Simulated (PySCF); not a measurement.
# C3H4AlFO2: core binding energies at several levels of theory, part 2 of 4

PySCF 2.14.0. Atoms count from 0.

### Step 5. X-ray photoelectron lines: PBE0, X2C

What the job is given:

```
{"job": {"kind": "xps", "xc": "PBE0"}, "charge": 0, "multiplicity": 1}
F     -2.543085    -0.125823     1.269359
Al    -1.769820    -0.071802    -0.212075
O     -0.453864    -1.371687    -0.189720
C      0.784558    -1.190445     0.015336
C      1.410279     0.049134     0.161836
C      0.686299     1.239805     0.063352
O     -0.562000     1.330266    -0.138212
H     -2.619021    -0.080077    -1.533973
H      1.400390    -2.104519     0.068050
H      2.485655     0.089137     0.331726
H      1.227439     2.197091     0.155389
```

With the program's defaults for keys left out, this is: delta-SCF UKS PBE0, pcX-2 on the ionised atom, pcseg-1 elsewhere, spin-free X2C.

The program printed:

```text
ground state, core basis on atom 0 (F), 153 functions
  cycle   1  E = -609.51972958  |g| = 1.00e+00
  cycle   2  E = -609.10320779  |g| = 1.84e+00
  cycle   3  E = -609.69689821  |g| = 1.55e-01
  cycle   4  E = -609.70152645  |g| = 8.18e-02
  cycle   5  E = -609.70284055  |g| = 1.99e-02
  cycle   6  E = -609.70290538  |g| = 4.42e-03
  cycle   7  E = -609.70290864  |g| = 1.01e-03
  cycle   8  E = -609.70290928  |g| = 2.32e-04
  E(ground) = -609.70276688 Eh
hole in F 1s of atom 0
  cycle   1  E = -583.44800942  |g| = 2.60e+00
  cycle   2  E = -583.66328531  |g| = 1.93e+00
  cycle   3  E = -584.34096606  |g| = 1.81e-01
  cycle   4  E = -584.34687883  |g| = 2.72e-02
  cycle   5  E = -584.34713890  |g| = 1.61e-02
  cycle   6  E = -584.34724364  |g| = 6.27e-03
  cycle   7  E = -584.34725811  |g| = 8.10e-04
  cycle   8  E = -584.34725865  |g| = 4.98e-04
  E(ion) = -584.34728013 Eh   <S^2> = 0.7549   hole on atom = 1.000   binding energy = 689.958 eV
ground state, core basis on atom 1 (Al), 164 functions
  cycle   1  E = -609.70483589  |g| = 1.88e-01
  cycle   2  E = -609.70433982  |g| = 9.16e-02
  cycle   3  E = -609.70468021  |g| = 7.65e-02
  cycle   4  E = -609.70560637  |g| = 9.99e-03
  cycle   5  E = -609.70561982  |g| = 3.68e-03
  cycle   6  E = -609.70562171  |g| = 1.35e-04
  E(ground) = -609.70547841 Eh
hole in Al 1s of atom 1
  cycle   1  E = -551.17145800  |g| = 4.02e+00
  cycle   2  E = -551.75049339  |g| = 1.71e+00
  cycle   3  E = -552.08780415  |g| = 4.64e-01
  cycle   4  E = -552.14187101  |g| = 2.87e-01
  cycle   5  E = -552.16822863  |g| = 5.61e-02
  cycle   6  E = -552.16947672  |g| = 1.21e-02
  cycle   7  E = -552.16951864  |g| = 5.96e-03
  cycle   8  E = -552.16953286  |g| = 1.26e-03
  cycle   9  E = -552.16953441  |g| = 1.65e-04
  E(ion) = -552.16939381 Eh   <S^2> = 0.7517   hole on atom = 1.000   binding energy = 1565.637 eV
hole in Al 2p of atom 1
  cycle   1  E = -606.47851926  |g| = 1.09e+00
  cycle   2  E = -606.59877352  |g| = 7.27e-01
  cycle   3  E = -606.72603092  |g| = 2.02e-01
  cycle   4  E = -606.73928504  |g| = 7.01e-02
  cycle   5  E = -606.74070040  |g| = 2.30e-02
  cycle   6  E = -606.74089883  |g| = 6.84e-03
  cycle   7  E = -606.74091573  |g| = 1.53e-03
  cycle   8  E = -606.74091702  |g| = 5.36e-04
  cycle   9  E = -606.74091617  |g| = 1.22e-04
  E(ion) = -606.74077544 Eh   <S^2> = 0.7520   hole on atom = 1.004   binding energy = 80.674 eV
  2p3/2 = 80.600 eV   2p1/2 = 81.030 eV
ground state, core basis on atom 2 (O), 153 functions
  cycle   1  E = -609.68085206  |g| = 9.43e-02
  cycle   2  E = -609.68031791  |g| = 6.53e-02
  cycle   3  E = -609.68051180  |g| = 5.74e-02
  cycle   4  E = -609.68112380  |g| = 4.71e-03
  cycle   5  E = -609.68112640  |g| = 1.32e-03
  cycle   6  E = -609.68112711  |g| = 3.22e-04
  E(ground) = -609.68087201 Eh
hole in O 1s of atom 2
  cycle   1  E = -589.05670750  |g| = 2.24e+00
  cycle   2  E = -588.61350824  |g| = 2.16e+00
  cycle   3  E = -589.77506937  |g| = 4.98e-01
  cycle   4  E = -589.79489599  |g| = 4.36e-01
  cycle   5  E = -589.89496986  |g| = 5.17e-02
  cycle   6  E = -589.89579026  |g| = 2.84e-02
  cycle   7  E = -589.89610511  |g| = 8.86e-03
  cycle   8  E = -589.89613511  |g| = 2.37e-03
  cycle   9  E = -589.89613963  |g| = 1.13e-03
  cycle  10  E = -589.89614083  |g| = 5.82e-04
  cycle  11  E = -589.89614172  |g| = 3.95e-04
  E(ion) = -589.89580505 Eh   <S^2> = 0.7593   hole on atom = 1.000   binding energy = 538.379 eV
ground state, core basis on atom 3 (C), 153 functions
  cycle   1  E = -609.65539101  |g| = 9.43e-02
  cycle   2  E = -609.65311245  |g| = 1.33e-01
  cycle   3  E = -609.65629933  |g| = 2.20e-02
  cycle   4  E = -609.65637563  |g| = 9.49e-03
  cycle   5  E = -609.65639829  |g| = 8.97e-04
  cycle   6  E = -609.65639922  |g| = 4.18e-04
  E(ground) = -609.65573747 Eh
hole in C 1s of atom 3
  cycle   1  E = -598.30518786  |g| = 1.51e+00
  cycle   2  E = -596.47228465  |g| = 2.12e+00
  cycle   3  E = -598.70965201  |g| = 5.15e-01
  cycle   4  E = -598.83304867  |g| = 2.89e-01
  cycle   5  E = -598.85284080  |g| = 1.99e-01
  cycle   6  E = -598.86771664  |g| = 7.35e-02
  cycle   7  E = -598.86980970  |g| = 2.75e-02
  cycle   8  E = -598.87022044  |g| = 9.49e-03
  cycle   9  E = -598.87040977  |g| = 6.93e-03
  cycle  10  E = -598.87060600  |g| = 5.68e-03
  cycle  11  E = -598.87092293  |g| = 3.94e-03
  cycle  12  E = -598.87122752  |g| = 2.41e-03
  cycle  13  E = -598.87123457  |g| = 6.99e-04
  cycle  14  E = -598.87123861  |g| = 3.66e-04
  E(ion) = -598.87066337 Eh   <S^2> = 0.9376   hole on atom = 1.000   binding energy = 293.477 eV
ground state, core basis on atom 4 (C), 153 functions
  cycle   1  E = -609.65475263  |g| = 6.00e-02
  cycle   2  E = -609.65465550  |g| = 2.65e-02
  cycle   3  E = -609.65461575  |g| = 2.93e-02
  cycle   4  E = -609.65483088  |g| = 5.42e-03
  cycle   5  E = -609.65483701  |g| = 4.79e-04
  E(ground) = -609.65419842 Eh
hole in C 1s of atom 4
  cycle   1  E = -598.40208971  |g| = 1.52e+00
  cycle   2  E = -597.73095759  |g| = 1.85e+00
  cycle   3  E = -598.84370801  |g| = 5.60e-01
  cycle   4  E = -598.92118516  |g| = 3.52e-01
  cycle   5  E = -598.96719169  |g| = 4.18e-02
  cycle   6  E = -598.96781890  |g| = 1.31e-02
  cycle   7  E = -598.96789052  |g| = 3.84e-03
  cycle   8  E = -598.96789608  |g| = 1.87e-03
  cycle   9  E = -598.96789829  |g| = 4.45e-04
  E(ion) = -598.96732651 Eh   <S^2> = 0.7638   hole on atom = 1.000   binding energy = 290.805 eV
```

Run time: 66 s. Hardware: 1 thread of Arm Neoverse V1, shared host; peak memory 0.61 GiB.

Binding energies by hole, beside the orbital energy of the ground state; the difference holds orbital relaxation and, for a density functional, its self-interaction error:

| hole | stands for | environment | ΔSCF (eV; 2p as the shell's mean) | −ε (eV) | ⟨S²⟩ |
| --- | --- | --- | --- | --- | --- |
| F1s on F0 | F0 | fluorine bonded to Al | 689.96 | 672.6 | 0.755 |
| Al1s on Al1 | Al1 | aluminium bonded to F, 2 O, H, in a 6-membered ring | 1565.64 | 1530.9 | 0.752 |
| Al2p on Al1 | Al1 | aluminium bonded to F, 2 O, H, in a 6-membered ring | 80.74 | 73.6 | 0.752 |
| O1s on O2 | O2, O6 | oxygen bonded to C, Al, in a 6-membered ring | 538.38 | 524.4 | 0.759 |
| C1s on C3 | C3, C5 | alkene carbon bearing oxygen | 293.48 (doubtful) | 281.9 | 0.938 |
| C1s on C4 | C4 | β carbon of an enol-ether or enamine type C=C | 290.80 | 279.2 | 0.764 |

Each hole run stands for the others of its class of like atoms.

Doubtful: the ion did not converge, its hole moved, or its ⟨S²⟩ is well above 0.75.

With the spin-orbit splitting: Al1 2p3/2 80.60, 2p1/2 81.03 eV. The table gives each 2p level as the mean over the whole 2p shell (two parts 2p3/2, one part 2p1/2), which differs a little from the single hole in the log.

### Step 6. X-ray photoelectron lines: PBE, X2C

Settings changed since step 5:

```diff
@@ -1,2 +1,2 @@
-{"job": {"kind": "xps", "xc": "PBE0"}, "charge": 0, "multiplicity": 1}
+{"job": {"kind": "xps", "xc": "PBE"}, "charge": 0, "multiplicity": 1}
 F     -2.543085    -0.125823     1.269359
```

With the program's defaults for keys left out, this is: delta-SCF UKS PBE, pcX-2 on the ionised atom, pcseg-1 elsewhere, spin-free X2C.

The program printed:

```text
ground state, core basis on atom 0 (F), 153 functions
  cycle   1  E = -609.46061970  |g| = 1.11e+00
  cycle   2  E = -608.19879979  |g| = 2.81e+00
  cycle   3  E = -609.65878225  |g| = 3.05e-01
  cycle   4  E = -609.67964691  |g| = 1.58e-01
  cycle   5  E = -609.68502687  |g| = 6.94e-02
  cycle   6  E = -609.68580165  |g| = 1.89e-02
  cycle   7  E = -609.68587264  |g| = 6.61e-03
  cycle   8  E = -609.68587769  |g| = 1.82e-03
  cycle   9  E = -609.68587903  |g| = 1.54e-03
  cycle  10  E = -609.68588126  |g| = 2.50e-04
  E(ground) = -609.68570392 Eh
hole in F 1s of atom 0
  cycle   1  E = -583.43182669  |g| = 2.62e+00
  cycle   2  E = -583.29381719  |g| = 2.29e+00
  cycle   3  E = -584.31369182  |g| = 2.92e-01
  cycle   4  E = -584.32700842  |g| = 1.31e-01
  cycle   5  E = -584.33542744  |g| = 5.78e-02
  cycle   6  E = -584.33671382  |g| = 2.28e-02
  cycle   7  E = -584.33690201  |g| = 5.74e-03
  cycle   8  E = -584.33691868  |g| = 2.21e-03
  cycle   9  E = -584.33691867  |g| = 1.26e-03
  cycle  10  E = -584.33691822  |g| = 2.42e-04
  E(ion) = -584.33688782 Eh   <S^2> = 0.7539   hole on atom = 1.000   binding energy = 689.776 eV
ground state, core basis on atom 1 (Al), 164 functions
  cycle   1  E = -609.68764779  |g| = 2.35e-01
  cycle   2  E = -609.68649931  |g| = 1.11e-01
  cycle   3  E = -609.68492559  |g| = 1.43e-01
  cycle   4  E = -609.68829785  |g| = 2.81e-02
  cycle   5  E = -609.68840553  |g| = 1.21e-02
  cycle   6  E = -609.68843388  |g| = 7.95e-04
  cycle   7  E = -609.68843358  |g| = 6.91e-04
  cycle   8  E = -609.68843234  |g| = 2.12e-04
  E(ground) = -609.68828747 Eh
hole in Al 1s of atom 1
  cycle   1  E = -551.18159638  |g| = 4.04e+00
  cycle   2  E = -551.31586813  |g| = 2.17e+00
  cycle   3  E = -551.86188349  |g| = 8.55e-01
  cycle   4  E = -552.07875271  |g| = 5.64e-01
  cycle   5  E = -552.17371035  |g| = 2.02e-01
  cycle   6  E = -552.18988242  |g| = 5.01e-02
  cycle   7  E = -552.19055303  |g| = 2.94e-02
  cycle   8  E = -552.19089741  |g| = 7.21e-03
  cycle   9  E = -552.19091845  |g| = 3.64e-03
  cycle  10  E = -552.19092452  |g| = 1.17e-03
  cycle  11  E = -552.19092592  |g| = 3.30e-04
  E(ion) = -552.19076685 Eh   <S^2> = 0.7513   hole on atom = 1.000   binding energy = 1564.587 eV
hole in Al 2p of atom 1
  cycle   1  E = -606.46762273  |g| = 1.09e+00
  cycle   2  E = -606.41260545  |g| = 1.00e+00
  cycle   3  E = -606.68065661  |g| = 3.66e-01
  cycle   4  E = -606.72818747  |g| = 1.35e-01
  cycle   5  E = -606.73310824  |g| = 6.10e-02
  cycle   6  E = -606.73436282  |g| = 2.27e-02
  cycle   7  E = -606.73458013  |g| = 5.63e-03
  cycle   8  E = -606.73459323  |g| = 1.28e-03
  cycle   9  E = -606.73459181  |g| = 1.52e-03
  cycle  10  E = -606.73459313  |g| = 2.08e-04
  E(ion) = -606.73443608 Eh   <S^2> = 0.7513   hole on atom = 1.003   binding energy = 80.378 eV
  2p3/2 = 80.312 eV   2p1/2 = 80.751 eV
ground state, core basis on atom 2 (O), 153 functions
  cycle   1  E = -609.66301196  |g| = 1.20e-01
  cycle   2  E = -609.65961378  |g| = 1.38e-01
  cycle   3  E = -609.66072514  |g| = 1.14e-01
  cycle   4  E = -609.66332960  |g| = 3.02e-02
  cycle   5  E = -609.66354049  |g| = 6.08e-03
  cycle   6  E = -609.66354871  |g| = 2.43e-03
  cycle   7  E = -609.66354891  |g| = 5.65e-04
  cycle   8  E = -609.66354922  |g| = 1.49e-04
  E(ground) = -609.66329916 Eh
hole in O 1s of atom 2
  cycle   1  E = -589.04930863  |g| = 2.26e+00
  cycle   2  E = -587.79256228  |g| = 2.65e+00
  cycle   3  E = -589.55319487  |g| = 7.79e-01
  cycle   4  E = -589.49083990  |g| = 8.47e-01
  cycle   5  E = -589.87667246  |g| = 1.75e-01
  cycle   6  E = -589.87907275  |g| = 1.61e-01
  cycle   7  E = -589.88926204  |g| = 2.87e-02
  cycle   8  E = -589.88961174  |g| = 1.15e-02
  cycle   9  E = -589.88965433  |g| = 3.68e-03
  cycle  10  E = -589.88966144  |g| = 6.86e-04
  cycle  11  E = -589.88966143  |g| = 3.06e-04
  E(ion) = -589.88926910 Eh   <S^2> = 0.7572   hole on atom = 1.000   binding energy = 538.079 eV
ground state, core basis on atom 3 (C), 153 functions
  cycle   1  E = -609.63793295  |g| = 1.11e-01
  cycle   2  E = -609.63075536  |g| = 2.10e-01
  cycle   3  E = -609.63871181  |g| = 4.66e-02
  cycle   4  E = -609.63875536  |g| = 3.92e-02
  cycle   5  E = -609.63920725  |g| = 6.60e-03
  cycle   6  E = -609.63921833  |g| = 1.86e-03
  cycle   7  E = -609.63921572  |g| = 4.24e-04
  E(ground) = -609.63840052 Eh
hole in C 1s of atom 3
  cycle   1  E = -598.31177263  |g| = 1.52e+00
  cycle   2  E = -595.18612682  |g| = 2.82e+00
  cycle   3  E = -598.65359823  |g| = 6.92e-01
  cycle   4  E = -598.16032399  |g| = 1.22e+00
  cycle   5  E = -598.84097423  |g| = 2.91e-01
  cycle   6  E = -598.85422973  |g| = 2.27e-01
  cycle   7  E = -598.85651116  |g| = 2.03e-01
  cycle   8  E = -598.87497491  |g| = 8.21e-02
  cycle   9  E = -598.87807978  |g| = 2.37e-02
  cycle  10  E = -598.87832659  |g| = 3.76e-03
  cycle  11  E = -598.87833603  |g| = 1.55e-03
  cycle  12  E = -598.87833808  |g| = 8.15e-04
  cycle  13  E = -598.87833895  |g| = 5.05e-04
  cycle  14  E = -598.87833898  |g| = 2.48e-04
  E(ion) = -598.87763695 Eh   <S^2> = 0.7859   hole on atom = 1.000   binding energy = 292.815 eV
ground state, core basis on atom 4 (C), 153 functions
  cycle   1  E = -609.63745695  |g| = 7.42e-02
  cycle   2  E = -609.63702651  |g| = 4.42e-02
  cycle   3  E = -609.63621827  |g| = 6.86e-02
  cycle   4  E = -609.63746519  |g| = 2.08e-02
  cycle   5  E = -609.63756030  |g| = 2.40e-03
  cycle   6  E = -609.63756028  |g| = 7.99e-04
  cycle   7  E = -609.63756176  |g| = 2.80e-04
  E(ground) = -609.63676680 Eh
hole in C 1s of atom 4
  cycle   1  E = -598.39727290  |g| = 1.53e+00
  cycle   2  E = -595.59452093  |g| = 2.59e+00
  cycle   3  E = -598.66283830  |g| = 7.65e-01
  cycle   4  E = -598.83674665  |g| = 5.77e-01
  cycle   5  E = -598.95074091  |g| = 1.87e-01
  cycle   6  E = -598.96144542  |g| = 9.46e-02
  cycle   7  E = -598.96475978  |g| = 2.26e-02
  cycle   8  E = -598.96493093  |g| = 6.07e-03
  cycle   9  E = -598.96494792  |g| = 1.77e-03
  cycle  10  E = -598.96494719  |g| = 1.04e-03
  cycle  11  E = -598.96494781  |g| = 1.16e-04
  E(ion) = -598.96423852 Eh   <S^2> = 0.7617   hole on atom = 1.000   binding energy = 290.414 eV
```

Wall time 28 s (1 thread of Arm Neoverse V1, shared host); peak memory 0.59 GiB.

Binding energies by hole, beside the orbital energy of the ground state; the difference holds orbital relaxation and, for a density functional, its self-interaction error:

| hole | stands for | environment | ΔSCF (eV; 2p as the shell's mean) | −ε (eV) | ⟨S²⟩ |
| --- | --- | --- | --- | --- | --- |
| F1s on F0 | F0 | fluorine bonded to Al | 689.78 | 658.8 | 0.754 |
| Al1s on Al1 | Al1 | aluminium bonded to F, 2 O, H, in a 6-membered ring | 1564.59 | 1509.5 | 0.751 |
| Al2p on Al1 | Al1 | aluminium bonded to F, 2 O, H, in a 6-membered ring | 80.46 | 68.8 | 0.751 |
| O1s on O2 | O2, O6 | oxygen bonded to C, Al, in a 6-membered ring | 538.08 | 511.9 | 0.757 |
| C1s on C3 | C3, C5 | alkene carbon bearing oxygen | 292.82 | 272.4 | 0.786 |
| C1s on C4 | C4 | β carbon of an enol-ether or enamine type C=C | 290.41 | 270.0 | 0.762 |

Each hole run stands for the others of its class of like atoms.

With the spin-orbit splitting: Al1 2p3/2 80.31, 2p1/2 80.75 eV. The table gives each 2p level as the mean over the whole 2p shell (two parts 2p3/2, one part 2p1/2), which differs a little from the single hole in the log.

### Step 7. X-ray photoelectron lines: HF, X2C

Settings changed since step 6:

```diff
@@ -1,2 +1,2 @@
-{"job": {"kind": "xps", "xc": "PBE"}, "charge": 0, "multiplicity": 1}
+{"job": {"kind": "xps", "xc": "HF"}, "charge": 0, "multiplicity": 1}
 F     -2.543085    -0.125823     1.269359
```

With the program's defaults for keys left out, this is: delta-SCF UKS HF, pcX-2 on the ionised atom, pcseg-1 elsewhere, spin-free X2C.

The program printed:

```text
ground state, core basis on atom 0 (F), 153 functions
  cycle   1  E = -607.56404892  |g| = 9.22e-01
  cycle   2  E = -607.69221948  |g| = 6.21e-01
  cycle   3  E = -607.75771860  |g| = 7.97e-02
  cycle   4  E = -607.75978760  |g| = 3.00e-02
  cycle   5  E = -607.76002060  |g| = 7.41e-03
  cycle   6  E = -607.76004502  |g| = 2.92e-03
  cycle   7  E = -607.76004990  |g| = 9.69e-04
  cycle   8  E = -607.76005047  |g| = 1.85e-04
  E(ground) = -607.76005047 Eh
hole in F 1s of atom 0
  cycle   1  E = -581.52169691  |g| = 2.56e+00
  cycle   2  E = -582.19577463  |g| = 1.15e+00
  cycle   3  E = -582.40376136  |g| = 7.33e-02
  cycle   4  E = -582.40505959  |g| = 1.62e-02
  cycle   5  E = -582.40523158  |g| = 5.89e-03
  cycle   6  E = -582.40525696  |g| = 1.30e-03
  cycle   7  E = -582.40525787  |g| = 5.46e-04
  cycle   8  E = -582.40525806  |g| = 1.62e-04
  E(ion) = -582.40525806 Eh   <S^2> = 0.7606   hole on atom = 1.000   binding energy = 689.939 eV
ground state, core basis on atom 1 (Al), 164 functions
  cycle   1  E = -607.76243442  |g| = 8.24e-02
  cycle   2  E = -607.76296827  |g| = 3.38e-02
  cycle   3  E = -607.76312555  |g| = 9.43e-03
  cycle   4  E = -607.76314060  |g| = 8.32e-04
  cycle   5  E = -607.76314084  |g| = 3.75e-04
  E(ground) = -607.76314084 Eh
hole in Al 1s of atom 1
  cycle   1  E = -549.16791803  |g| = 3.96e+00
  cycle   2  E = -550.05973934  |g| = 9.36e-01
  cycle   3  E = -550.13085039  |g| = 8.35e-02
  cycle   4  E = -550.13235529  |g| = 3.92e-02
  cycle   5  E = -550.13286292  |g| = 6.76e-03
  cycle   6  E = -550.13289911  |g| = 2.30e-03
  cycle   7  E = -550.13290601  |g| = 1.13e-03
  cycle   8  E = -550.13290845  |g| = 5.74e-04
  cycle   9  E = -550.13290909  |g| = 2.95e-04
  E(ion) = -550.13290909 Eh   <S^2> = 0.7535   hole on atom = 1.000   binding energy = 1568.198 eV
hole in Al 2p of atom 1
  cycle   1  E = -604.56455031  |g| = 1.07e+00
  cycle   2  E = -604.79809209  |g| = 3.29e-01
  cycle   3  E = -604.81305146  |g| = 4.51e-02
  cycle   4  E = -604.81369806  |g| = 2.28e-02
  cycle   5  E = -604.81392423  |g| = 6.07e-03
  cycle   6  E = -604.81397260  |g| = 2.86e-03
  cycle   7  E = -604.81398752  |g| = 1.45e-03
  cycle   8  E = -604.81399244  |g| = 6.88e-04
  cycle   9  E = -604.81399343  |g| = 3.07e-04
  E(ion) = -604.81399343 Eh   <S^2> = 0.7566   hole on atom = 1.003   binding energy = 80.250 eV
  2p3/2 = 80.145 eV   2p1/2 = 80.547 eV
ground state, core basis on atom 2 (O), 153 functions
  cycle   1  E = -607.73870326  |g| = 3.94e-02
  cycle   2  E = -607.73885003  |g| = 1.02e-02
  cycle   3  E = -607.73886439  |g| = 5.92e-03
  cycle   4  E = -607.73887024  |g| = 6.05e-04
  cycle   5  E = -607.73887040  |g| = 2.60e-04
  E(ground) = -607.73887040 Eh
hole in O 1s of atom 2
  cycle   1  E = -587.11993113  |g| = 2.21e+00
  cycle   2  E = -587.64067085  |g| = 1.18e+00
  cycle   3  E = -587.94677811  |g| = 1.11e-01
  cycle   4  E = -587.95147747  |g| = 3.24e-02
  cycle   5  E = -587.95214896  |g| = 1.51e-02
  cycle   6  E = -587.95246611  |g| = 6.99e-03
  cycle   7  E = -587.95253479  |g| = 3.53e-03
  cycle   8  E = -587.95256839  |g| = 2.85e-03
  cycle   9  E = -587.95259401  |g| = 2.90e-03
  cycle  10  E = -587.95258586  |g| = 2.87e-03
  cycle  11  E = -587.95239711  |g| = 1.98e-03
  cycle  12  E = -587.95229540  |g| = 1.23e-03
  cycle  13  E = -587.95228347  |g| = 5.91e-04
  cycle  14  E = -587.95228224  |g| = 3.41e-04
  E(ion) = -587.95228224 Eh   <S^2> = 0.7792   hole on atom = 1.000   binding energy = 538.420 eV
ground state, core basis on atom 3 (C), 153 functions
  cycle   1  E = -607.71107924  |g| = 5.34e-02
  cycle   2  E = -607.71136826  |g| = 3.46e-02
  cycle   3  E = -607.71157567  |g| = 3.76e-03
  cycle   4  E = -607.71157956  |g| = 7.43e-04
  cycle   5  E = -607.71157976  |g| = 3.24e-04
  E(ground) = -607.71157976 Eh
hole in C 1s of atom 3
  cycle   1  E = -596.32042116  |g| = 1.48e+00
  cycle   2  E = -596.54162362  |g| = 9.91e-01
  cycle   3  E = -596.86646480  |g| = 1.71e-01
  cycle   4  E = -596.88083795  |g| = 5.10e-02
  cycle   5  E = -596.88327802  |g| = 3.15e-02
  cycle   6  E = -596.88576401  |g| = 3.21e-02
  cycle   7  E = -596.88687512  |g| = 3.26e-02
  cycle   8  E = -596.88120642  |g| = 2.39e-02
  cycle   9  E = -596.87952208  |g| = 1.25e-02
  cycle  10  E = -596.87961502  |g| = 7.30e-03
  cycle  11  E = -596.87969231  |g| = 4.25e-03
  cycle  12  E = -596.87973882  |g| = 2.72e-03
  cycle  13  E = -596.87977174  |g| = 1.58e-03
  cycle  14  E = -596.87977952  |g| = 8.52e-04
  cycle  15  E = -596.87978111  |g| = 4.54e-04
  E(ion) = -596.87978111 Eh   <S^2> = 0.8257   hole on atom = 1.000   binding energy = 294.748 eV
ground state, core basis on atom 4 (C), 153 functions
  cycle   1  E = -607.71004018  |g| = 2.87e-02
  cycle   2  E = -607.71013441  |g| = 6.01e-03
  cycle   3  E = -607.71014241  |g| = 3.39e-03
  cycle   4  E = -607.71014503  |g| = 5.87e-04
  cycle   5  E = -607.71014518  |g| = 2.65e-04
  E(ground) = -607.71014518 Eh
hole in C 1s of atom 4
  cycle   1  E = -596.45184661  |g| = 1.50e+00
  cycle   2  E = -596.78051250  |g| = 8.33e-01
  cycle   3  E = -597.00582463  |g| = 1.49e-01
  cycle   4  E = -597.01383340  |g| = 5.92e-02
  cycle   5  E = -597.01534622  |g| = 1.66e-02
  cycle   6  E = -597.01577320  |g| = 8.46e-03
  cycle   7  E = -597.01592059  |g| = 3.51e-03
  cycle   8  E = -597.01594850  |g| = 1.47e-03
  cycle   9  E = -597.01595285  |g| = 6.48e-04
  cycle  10  E = -597.01595352  |g| = 2.56e-04
  E(ion) = -597.01595352 Eh   <S^2> = 0.7830   hole on atom = 1.000   binding energy = 291.004 eV
```

Run time: 38 s. Hardware: 1 thread of Arm Neoverse V1, shared host; peak memory 0.63 GiB.

The holes in one table. −ε is the ground-state orbital energy:

| hole | stands for | environment | ΔSCF (eV; 2p as the shell's mean) | −ε (eV) | ⟨S²⟩ |
| --- | --- | --- | --- | --- | --- |
| F1s on F0 | F0 | fluorine bonded to Al | 689.94 | 714.0 | 0.761 |
| Al1s on Al1 | Al1 | aluminium bonded to F, 2 O, H, in a 6-membered ring | 1568.20 | 1594.5 | 0.753 |
| Al2p on Al1 | Al1 | aluminium bonded to F, 2 O, H, in a 6-membered ring | 80.28 | 87.1 | 0.757 |
| O1s on O2 | O2, O6 | oxygen bonded to C, Al, in a 6-membered ring | 538.42 | 561.1 | 0.779 |
| C1s on C3 | C3, C5 | alkene carbon bearing oxygen | 294.75 | 310.0 | 0.826 |
| C1s on C4 | C4 | β carbon of an enol-ether or enamine type C=C | 291.00 | 306.4 | 0.783 |

Each hole run stands for the others of its class of like atoms.

With the spin-orbit splitting: Al1 2p3/2 80.14, 2p1/2 80.55 eV. The table gives each 2p level as the mean over the whole 2p shell (two parts 2p3/2, one part 2p1/2), which differs a little from the single hole in the log.

(Continued in part 3 of 4.)
